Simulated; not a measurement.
What does this script print? It uses an electronic-structure code through its Python package.

Script `bde_ch8ge2o.py`:
```python
"""X-H bond energies of CH8Ge2O without relaxation."""

import dft
from ase import Atoms


def single_point(molecule, charge=0, unpaired=0):
    calc = molecule.calculation().basis(gaussian="6-31G*").functional("pbe0", dispersion="d3bj")
    if charge:
        calc = calc.charge(charge)
    if unpaired:
        calc = calc.spin("collinear", total=unpaired)
    return calc.run(threads=1).report["free_energy_ev"]

def without(molecule, index):
    rest = dft.Crystal.molecule()
    for i, site in enumerate(molecule.cartesian_sites):
        if i != index:
            rest = rest.atom(site.symbol, site.position_ang)
    return rest

atoms = Atoms(["C", "O", "Ge", "Ge", "H", "H", "H", "H", "H", "H", "H", "H"], positions=[
    (-2.1799, 0.6173, 0.3825),
    (-0.8269, 0.6313, 0.755),
    (0.0847, -0.3211, -0.4712),
    (2.4065, -0.3365, 0.1075),
    (-2.3294, 1.101, -0.6085),
    (-2.7572, 1.2007, 1.1287),
    (-2.5861, -0.4188, 0.3812),
    (-0.0873, 0.3236, -1.8707),
    (-0.4424, -1.7789, -0.5015),
    (2.5841, -0.9818, 1.5055),
    (3.195, -1.1557, -0.946),
    (2.939, 1.1189, 0.1375),
])
ch8ge2o = dft.Crystal.molecule_from_ase(atoms)

whole = single_point(ch8ge2o, 0)
hydrogen = single_point(dft.Crystal.molecule().atom("H", (0, 0, 0)), 0, 1)
print(f"E(molecule) = {whole:.5f} eV, E(H) = {hydrogen:.5f} eV")
for index in [6, 8, 11]:
    radical = single_point(without(ch8ge2o, index), 0, 1)
    print(f"H{index}: homolysis {(radical + hydrogen - whole):.3f} eV")
    anion = single_point(without(ch8ge2o, index), -1)
    print(f"H{index}: loss of a proton {(anion - whole):.3f} eV")
```

`python bde_ch8ge2o.py` gives:
```text
E(molecule) = -116217.74873 eV, E(H) = -13.58146 eV
H6: homolysis 4.563 eV
H6: loss of a proton 18.835 eV
H8: homolysis 3.587 eV
H8: loss of a proton 16.274 eV
H11: homolysis 3.633 eV
H11: loss of a proton 16.115 eV
```

Total energies depend on the basis set; only differences at equal settings carry meaning. The geometry is a force-field or estimated start, not a minimum of this method, and the basis set is short of its limit. All parts are taken at fixed geometry, without zero-point energy. Anions want diffuse functions, which this basis lacks. It ran for 60 s on 1 thread of Arm Neoverse V1 (shared host), peak memory 0.49 GiB.
